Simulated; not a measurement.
# BaNaF3: the cost of one run

Program: an electronic-structure code. Level of theory: DFT PBE, scalar-relativistic, plane waves, PAW. These are calculated values, not measurements.

**1. The starting structure**

The structure is hexagonal, space group P6_3/mmc (No. 194). The conventional cell has a = 6.253 Å, b = 6.253 Å, c = 5.228 Å, α = 90.00°, β = 90.00°, γ = 120.00°. Around Na (site symmetry -3m) lie 6 F at 2.22 Å. Ba (site symmetry -6m2) has 12 F at 3.13 to 3.19 Å in its first shell of neighbours. F (site symmetry mm2) has 2 Na at 2.22 Å and 4 Ba at 3.13 to 3.19 Å in its first shell of neighbours.

As a file:

```
CELL_PARAMETERS angstrom
6.25256 0.00000 0.00000
-3.12628 5.41488 0.00000
0.00000 0.00000 5.22848
ATOMIC_POSITIONS crystal
Na 0.00000 0.00000 0.00000
Na 0.00000 0.00000 0.50000
Ba 0.33333 0.66667 0.75000
Ba 0.66667 0.33333 0.25000
F 0.16531 0.33062 0.25000
F 0.83469 0.16531 0.75000
F 0.66938 0.83469 0.25000
F 0.83469 0.66938 0.75000
F 0.16531 0.83469 0.25000
F 0.33062 0.16531 0.75000
```

This is candidate A: BaVS3 type (P6_3/mmc, No. 194).

(A quick probe on a coarse mesh, which set the mesh and smearing, is not shown.)

**3. Coarse relaxation (candidate A)**

input.yaml reads:

```yaml
crystal:
  lattice:
    - [6.2525609971, 0.0, 0.0]
    - [-3.1262804986, 5.4148766623, 0.0]
    - [0.0, 0.0, 5.2284798612]
  atoms:
    - { symbol: Na, position: [0.0, 0.0, 0.0] }
    - { symbol: Na, position: [0.0, 0.0, 0.5] }
    - { symbol: Ba, position: [0.3333333333, 0.6666666667, 0.75] }
    - { symbol: Ba, position: [0.6666666667, 0.3333333333, 0.25] }
    - { symbol: F, position: [0.16531, 0.33062, 0.25] }
    - { symbol: F, position: [0.83469, 0.16531, 0.75] }
    - { symbol: F, position: [0.66938, 0.83469, 0.25] }
    - { symbol: F, position: [0.83469, 0.66938, 0.75] }
    - { symbol: F, position: [0.16531, 0.83469, 0.25] }
    - { symbol: F, position: [0.33062, 0.16531, 0.75] }
basis:
  ecutwfc: 420
kpoints:
  mp_grid: { grid: [3, 3, 4] }
hamiltonian:
  xc: pbe
scf:
  occupations: { method: gaussian, width: 0.1 }
  lower_state_search: "off"
output:
  forces: true
  stress: true
  eigenvalues: true
relax:
  adjacent_minimum: "off"
  f_tol: 0.04
  max_steps: 70
  cell: { stress_tol: 0.4 }
```

Command:

```
$ dft run input.yaml --threads 1 --pin off --max-ram 2560MiB --backend cpu --events-out ev --progress --plain --runs-dir out
```

Q: Estimate wall time and peak memory on 1 thread of Arm Neoverse V1, shared host.

About 40 s, with a peak of 0.44 GiB.
